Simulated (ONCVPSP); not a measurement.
# Pseudopotential generation for Cu: ONCV, PBE

Do these settings give a usable potential? It is generated, then checked for transferability, scattering, ghosts and hardness.

The numbers are computed with ONCVPSP 4.0.1.1 (patched build) (PBE, scalar-relativistic, spin-unpolarised reference atom).

## Step 1: The atom and the settings

Typed settings, in words:

```json
{
  "element": "copper (Cu, Z = 29)",
  "type": "optimised norm-conserving Vanderbilt (ONCV)",
  "frozen core": "[Ne] 3s2",
  "valence charge": "17",
  "reference configuration": "3p6 3d10 4s1",
  "partial waves": "4s: rc 2.20 bohr, ncon 4, nbas 7, qcut 2.7 1/bohr, 2 projectors, debl 0.4 Ha; 3p: rc 1.05 bohr, ncon 4, nbas 7, qcut 13.3 1/bohr, 2 projectors, debl 3.2 Ha; 3d: rc 1.45 bohr, ncon 3, nbas 7, qcut 8.8 1/bohr, 1 projector",
  "local potential": "polynomial inside 0.90 bohr (lpopt 4, dvloc0 3 Ha)",
  "core correction": "Teter function fitted to the true core (icmod 2), fcfact 0.45"
}
```

An earlier all-electron run gives the scale for the radii.

All-electron outer shells of the reference configuration (PBE, scalar-relativistic, ld1.x):

| shell | level (eV) | outermost node (bohr) | outermost maximum (bohr) |
| --- | --- | --- | --- |
| 3s | -114.70 | 0.29 | 0.61 |
| 3p | -72.14 | 0.26 | 0.62 |
| 3d | -5.04 | – | 0.60 |
| 4s | -4.61 | 0.89 | 2.27 |
| 4p | -0.70 | 0.97 | 3.65 |

## Step 2: The generation run

Input file Cu.dat:

```
# ATOM AND REFERENCE CONFIGURATION
# atsym  z   nc   nv     iexc    psfile
  Cu 29.00    4    3        4      upf
#
#   n    l    f
    1    0    2.00
    2    0    2.00
    2    1    6.00
    3    0    2.00
    3    1    6.00
    3    2   10.00
    4    0    1.00
#
# PSEUDOPOTENTIAL AND OPTIMIZATION
# lmax
    2
#
#   l,   rc,      ep,       ncon, nbas, qcut
    0    2.20    0.00    4    7    2.70
    1    1.05    0.00    4    7   13.30
    2    1.45    0.00    3    7    8.80
#
# LOCAL POTENTIAL
# lloc, lpopt,  rc(5),   dvloc0
    4    4    0.90    3.00
#
# VANDERBILT-KLEINMAN-BYLANDER PROJECTORs
# l, nproj, debl
    0    2    0.40
    1    2    3.20
    2    1    2.00
#
# MODEL CORE CHARGE
# icmod, fcfact, rcfact
    2    0.45    0.85
#
# LOG DERIVATIVE ANALYSIS
# epsh1, epsh2, depsh
   -4.00    5.00    0.02
#
# OUTPUT GRID
# rlmax, drl
    6.00    0.01
#
# TEST CONFIGURATIONS
# ncnf
    4
# nvcnf
#   n    l    f
    3
    3    1    6.00
    3    2   10.00
    4    0    0.00
#
    3
    3    1    6.00
    3    2    9.00
    4    0    0.00
#
    3
    3    1    6.00
    3    2    8.00
    4    0    0.00
#
    4
    3    1    6.00
    3    2   10.00
    4    0    0.00
    4    1    1.00
#
```

Started as:

```sh
$ oncvpsp.x < Cu.dat > Cu.out
```

The output, Cu.out (without the consistency checks and plot data):

```text
ONCVPSP  (Optimized Norm-Conservinng Vanderbilt PSeudopotential)
scalar-relativistic version 4.0.1.1, modified

#   n    l    f        energy (Ha)
    1    0    2.00    -3.2527452E+02
    2    0    2.00    -3.9045224E+01
    2    1    6.00    -3.3698282E+01
    3    0    2.00    -4.2152924E+00
    3    1    6.00    -2.6512387E+00
    3    2   10.00    -1.8516466E-01
    4    0    1.00    -1.6941097E-01

Reference configufation results
  iterations    31
  all-electron total energy (Ha)   -1.65484922D+03

Begin loop to  construct optimized pseudo wave functions
and semi-local pseudopoentials for all angular momenta

   Wellstate for l =  0  n =  5
     eigenvalue =   0.2306
     asymptotic potential =   0.7306
     half-point radius =  7.4399

Calculating optimized projector #   1

 for l=   0

    Fraction of norm inside rc  0.308701
    Optimizing pswf for qcut=   2.69 a_B^-1,  ecut=   3.63 Ha
    Residual kinetic energy error=  3.32D-03 Ha

    Energy error per electron        Cutoff
         Ha          eV             Ha
         0.01000     0.27211        2.49
         0.00100     0.02721        8.51
         0.00010     0.00272       21.96
         0.00001     0.00027       26.48

Calculating optimized projector #   2

 for l=   0

    Fraction of norm inside rc  0.149191
    Optimizing pswf for qcut=   2.69 a_B^-1,  ecut=   3.63 Ha
    Residual kinetic energy error=  3.09D-03 Ha

    Energy error per electron        Cutoff
         Ha          eV             Ha
         0.01000     0.27211        2.50
         0.00100     0.02721        4.93
         0.00010     0.00272       17.29
         0.00001     0.00027       32.50

   Wellstate for l =  1  n =  4
     eigenvalue =   0.5488
     asymptotic potential =   1.0488
     half-point radius =  2.4800

Calculating optimized projector #   1

 for l=   1

    Fraction of norm inside rc  0.847228
    Optimizing pswf for qcut=  13.30 a_B^-1,  ecut=  88.42 Ha
    Residual kinetic energy error=  6.44D-08 Ha

    Energy error per electron        Cutoff
         Ha          eV             Ha
         0.01000     0.27211       37.06
         0.00100     0.02721       47.31
         0.00010     0.00272       56.61
         0.00001     0.00027       65.02

Calculating optimized projector #   2

 for l=   1

    Fraction of norm inside rc  0.053381
    Optimizing pswf for qcut=  13.30 a_B^-1,  ecut=  88.42 Ha
    Residual kinetic energy error=  7.93D-08 Ha

    Energy error per electron        Cutoff
         Ha          eV             Ha
         0.01000     0.27211       28.62
         0.00100     0.02721       39.40
         0.00010     0.00272       48.62
         0.00001     0.00027       56.09

Calculating optimized projector #   1

 for l=   2

    Fraction of norm inside rc  0.801105
    Optimizing pswf for qcut=   8.79 a_B^-1,  ecut=  38.64 Ha
    Residual kinetic energy error=  3.81D-04 Ha

    Energy error per electron        Cutoff
         Ha          eV             Ha
         0.01000     0.27211       31.26
         0.00100     0.02721       36.07
         0.00010     0.00272       90.72

Construct Vanderbilt / Kleinmman-Bylander projectors

B matrix Hermiticity error, ll=   0
   1   2    1.0360E-05

  Orthonormal projector coefficients  8.4856E+00  1.9956E+00

B matrix Hermiticity error, ll=   1
   1   2    4.7040E-04

  Orthonormal projector coefficients -4.0497E+00  7.6630E-01

Model core correction analysis
  based on d2Exc/dn_idn_j

d2excae - all-electron derivatives

   -3.848482D-02   -2.725529D-02   -1.864240D-03
   -2.725551D-02   -2.460790D-02   -7.274296D-03
   -1.863896D-03   -7.272240D-03   -3.482237D-02

d2excps - pseudofunction derivatives with no core correction

   -4.792435D-02   -2.840714D-02   -1.667046D-03
   -2.840743D-02   -2.731550D-02   -7.387696D-03
   -1.666692D-03   -7.385592D-03   -3.479661D-02

rms 2nd derivative error    3.319866E-03

amplitude prefactor, scale prefactor
    2.7777    1.6335

d2excps - pseudofunction derivatives with core correction

   -4.059184D-02   -2.692746D-02   -1.619246D-03
   -2.692757D-02   -2.709743D-02   -7.384064D-03
   -1.618885D-03   -7.381961D-03   -3.479636D-02

rms 2nd derivative error    1.105398E-03

Pseudoatom total energy -142.131821

Diagnostic tests using Vanderbilt-Kleinman-Bylander pseudopotentials
  1 or more projectors used as specified by nproj input data

   l    rcore       rmatch      e in        delta e   norm test  slope test

   0   2.2090325   2.2761035  -0.1694110  -0.0000006   1.0000146   1.0003110
   0   2.2090325   2.2761035   0.2305890   0.0000002   1.0000769   1.0000769

   1   1.0520890   1.0840327  -2.6512387   0.0003032   1.0001522   1.0002684
   1   1.0520890   1.0840327   0.5487613   0.0006032   1.0004237   1.0004237

   2   1.4532604   1.4973846  -0.1851647  -0.0001570   0.9999316   0.9996929

 Testing for bound ghosts
   n   l    E NL Schr. Eq   E Basis Diag.   E Cutoff

   1   0       -0.169412       -0.161920     38.22

   2   1       -2.650936       -2.650765    201.53

   3   2       -0.185322       -0.181732     87.28

 Testing for highly-localized positive-energy ghosts
       l    <radius>/rc     E Basis Diag.   E Cutoff

       0        0.189950        0.784717     38.22  WARNING - GHOST(+)

Test configuration 0

   n   l     f        eae           eps        diff
   1   0  2.0000 -325.27451999
   2   0  2.0000  -39.04522397
   2   1  6.0000  -33.69828223
   3   0  2.0000   -4.21529237
   3   1  6.0000   -2.65123870   -2.65093553    3.03D-04
   3   2 10.0000   -0.18516466   -0.18532165   -1.57D-04
   4   0  1.0000   -0.16941097   -0.16941153   -5.64D-07

    Total energies and differences
      AE_ref= -1.65484922D+03  AE_tst= -1.65484922D+03  dif=  0.00D+00
      PS_ref= -1.42131821D+02  PS_tst= -1.42131821D+02  dif= -1.06D-11
      PSP excitation error=  1.06D-11

Test configuration 1

   n   l     f        eae           eps        diff
   1   0  2.0000 -325.59186900
   2   0  2.0000  -39.35290449
   2   1  6.0000  -34.00678728
   3   0  2.0000   -4.53200588
   3   1  6.0000   -2.96913099   -2.96560586    3.53D-03
   3   2 10.0000   -0.50194273   -0.50242174   -4.79D-04

    Total energies and differences
      AE_ref= -1.65484922D+03  AE_tst= -1.65454971D+03  dif=  3.00D-01
      PS_ref= -1.42131821D+02  PS_tst= -1.41832461D+02  dif=  2.99D-01
      PSP excitation error=  1.53D-04

Test configuration 2

   n   l     f        eae           eps        diff
   1   0  2.0000 -326.21755518
   2   0  2.0000  -39.99094519
   2   1  6.0000  -34.64342349
   3   0  2.0000   -5.15541721
   3   1  6.0000   -3.58743895   -3.59022034   -2.78D-03
   3   2  9.0000   -1.08881248   -1.08993601   -1.12D-03

    Total energies and differences
      AE_ref= -1.65484922D+03  AE_tst= -1.65376575D+03  dif=  1.08D+00
      PS_ref= -1.42131821D+02  PS_tst= -1.41047360D+02  dif=  1.08D+00
      PSP excitation error= -9.93D-04

Test configuration 3

psatom: WARNING lschvkbb convergence error n,l,iter=   3   2   3
ea(ii),et,emin,emax -1.853217E-01 -2.038538E-01 -2.038538E-01 -2.038538E-01
run_config: WARNING for fully non-local PS atom, stg. 1
 WARNING no output for configuration 4

Test configuration 4

   n   l     f        eae           eps        diff
   1   0  2.0000 -325.35257577
   2   0  2.0000  -39.11764987
   2   1  6.0000  -33.77112875
   3   0  2.0000   -4.29346797
   3   1  6.0000   -2.73003682   -2.72716030    2.88D-03
   3   2 10.0000   -0.26287165   -0.26333810   -4.66D-04
   4   1  1.0000   -0.06302347   -0.06296755    5.59D-05

    Total energies and differences
      AE_ref= -1.65484922D+03  AE_tst= -1.65469714D+03  dif=  1.52D-01
      PS_ref= -1.42131821D+02  PS_tst= -1.41979707D+02  dif=  1.52D-01
      PSP excitation error= -3.17D-05
```

Run time: 3 s. Hardware: 1 thread of Neoverse-V2, shared host.

All-electron and pseudo partial waves u(r) = r·R(r), from the program's wave files:

```
r (bohr)   3d AE   3d PS    4s AE   4s PS
   0.110  0.1267  0.0125   0.1081  0.0159
   0.220  0.4448  0.0917   0.1023  0.0339
   0.330  0.7262  0.2694  -0.0861  0.0552
   0.440  0.8962  0.5248  -0.2201  0.0804
   0.550  0.9653  0.7947  -0.2512  0.1088
   0.660  0.9655  1.0052  -0.2046  0.1395
   0.770  0.9266  1.1067  -0.1149  0.1720
   0.880  0.8687  1.0920  -0.0078  0.2063
   0.990  0.8039  0.9922   0.1007  0.2433
   1.100  0.7386  0.8554   0.2019  0.2842
   1.210  0.6760  0.7253   0.2921  0.3293
   1.320  0.6177  0.6277   0.3696  0.3781
   1.430  0.5643  0.5644   0.4345  0.4285
   1.540  0.5156  0.5156   0.4876  0.4773
   1.650  0.4715  0.4715   0.5299  0.5212
   1.760  0.4317  0.4317   0.5626  0.5575
   1.870  0.3956  0.3956   0.5869  0.5848
   1.980  0.3630  0.3630   0.6039  0.6034
   2.090  0.3335  0.3335   0.6146  0.6145
   2.200  0.3067  0.3067   0.6198  0.6198
   2.310  0.2824  0.2824   0.6205  0.6205
   2.420  0.2602  0.2602   0.6172  0.6172
   2.530  0.2400  0.2400   0.6107  0.6107
   2.640  0.2216  0.2215   0.6015  0.6015
   2.750  0.2047  0.2046   0.5900  0.5900
   2.860  0.1892  0.1892   0.5767  0.5767
```

Densities times 4π (e/bohr³); a dash where the program caps the true core:

```
r (bohr)  pseudo valence  true core  model core
   0.110           6.007          –       111.2
   0.330           36.45        114       52.05
   0.550           49.05      13.18       9.958
   0.770           33.79      4.758      0.4713
   0.990           14.53      1.353   0.0005238
   1.210           5.024     0.3424   0.0003875
   1.430           2.055    0.08322   0.0001118
   1.650           1.039       0.02   3.324e-06
   1.870          0.5826   0.004804   2.097e-06
   2.090          0.3525   0.001161           0
   2.310          0.2251  0.0002824           0
   2.530          0.1494  6.919e-05           0
   2.750          0.1018  1.709e-05           0
```

## Step 3: Transferability, from the output's test configurations

1 test gave no usable energy difference (3p6 3d8 4s0).

Excitation and ionisation energies from 3p6 3d10 4s1, with the error of the potential.

```csv
valence configuration,charge,ΔE all-electron (eV),error AE − PS (meV)
3p6 3d10 4s0,+1,8.150,+4.2
3p6 3d9 4s0,+2,29.483,-27
3p6 3d10 4s0 4p1,0,4.138,-0.9
```

## Step 4: Does it scatter like the atom?

Taken from the files of the generation run. The phase is arctan(r·R′/R) of the radial function R, unwrapped, with energies in Ha. A pole is an energy at which the radial function vanishes at the test radius. The pseudo phase is shifted by a multiple of π to meet the all-electron one at the reference energy. Levels narrower than the energy grid can be missing from the poles. The last column is the largest difference on the grid between −0.5 and +0.5 Ha.

```tsv
channel	radius (bohr)	reference (Ha)	poles AE	poles PS	window around the reference with phases within 0.05 rad (Ha)	largest difference near zero (rad)
s	2.24	-0.17	1.23	0.78, 1.24	below 0.8	0.000
p	1.06	-2.65	-0.95	-0.95	the whole range	0.000
d	1.47	-0.19	0.34	0.38	below 1.0	0.013
```

Phases (rad) along the scan:

```
E (Ha)    d AE    d PS    p AE    p PS
 -3.98   1.265   1.268  -0.273  -0.273
 -3.50   1.238   1.242  -0.755  -0.754
 -3.02   1.204   1.209  -1.075  -1.075
 -2.54   1.156   1.163  -1.271  -1.271
 -2.06   1.084   1.095  -1.397  -1.397
 -1.58   0.958   0.975  -1.486  -1.486
 -1.10   0.676   0.705  -1.552  -1.552
 -0.62  -0.185  -0.157  -1.607  -1.607
 -0.14  -1.203  -1.203  -1.653  -1.653
  0.34  -1.568  -1.555  -1.696  -1.696
  0.82  -1.756  -1.721  -1.737  -1.737
  1.30  -1.916  -1.843  -1.778  -1.778
  1.78  -2.114  -1.964  -1.821  -1.820
  2.26  -2.436  -2.114  -1.868  -1.867
  2.74  -3.007  -2.332  -1.921  -1.921
  3.22  -3.664  -2.675  -1.985  -1.985
  3.70  -4.071  -3.166  -2.065  -2.065
  4.18  -4.286  -3.650  -2.167  -2.167
  4.66  -4.411  -3.979  -2.305  -2.305
```

## Step 5: Plane-wave cutoff and ghosts

Read off the output, the cutoffs (Ha) at which the residual kinetic energy of the hardest occupied pseudo-wave falls to 1 and 0.1 mHa per electron: 47 Ha and 91 Ha.

The program's own ghost test: no bound ghost flagged; GHOST(+) flagged for s at 21.4 eV.

Cutoff (Ha) at which the first wave of each channel reaches a given error (Ha per electron):

```
  error     s     p      d
1.0e-02   2.5  37.1   31.3
3.2e-03   3.7  42.4   33.7
1.0e-03   8.5  47.3   36.1
3.2e-04  18.6  52.3   40.1
1.0e-04  22.0  56.6   90.7
3.2e-05  24.5  61.2  128.5
```

## Step 6: Outcome

| quantity | value |
| --- | --- |
| cutoffs for 1 and 0.1 mHa per electron, occupied waves | 47 Ha and 91 Ha |
| bound ghosts | none found |
| GHOST(+) flags | s at 21 eV |
| largest test error (AE − PS) | -27 meV, for 3p6 3d9 4s0 (1 test unsolved) |
| largest phase difference near zero energy, channels read | 0.013 rad |
| rms error of d²Exc/dn², without and with the model core | 3.32 and 1.11 mHa |

In words: The worst unpolarised test, 3p6 3d9 4s0, is off by 27 meV on 29.5 eV; by total energies transferability rates as fair where solved. Of the tests 1 gave no usable energy difference, which is a warning in itself. It counts as hard, with 47 Ha needed at the looser tolerance. At the looser tolerance the 3p wave is the slowest; 3d needs 36 Ha. No bound ghost shows below the valence levels. Near zero energy the phases of the channels with partial waves agree within 0.013 rad. The pseudo curves have a pole with no partner nearby in the atom's: s at 0.78 Ha. At positive energy that is a spurious or a displaced resonance. The program also flags highly localised states, GHOST(+) (s). These are tests on the free atom; a crystal test is still owed.
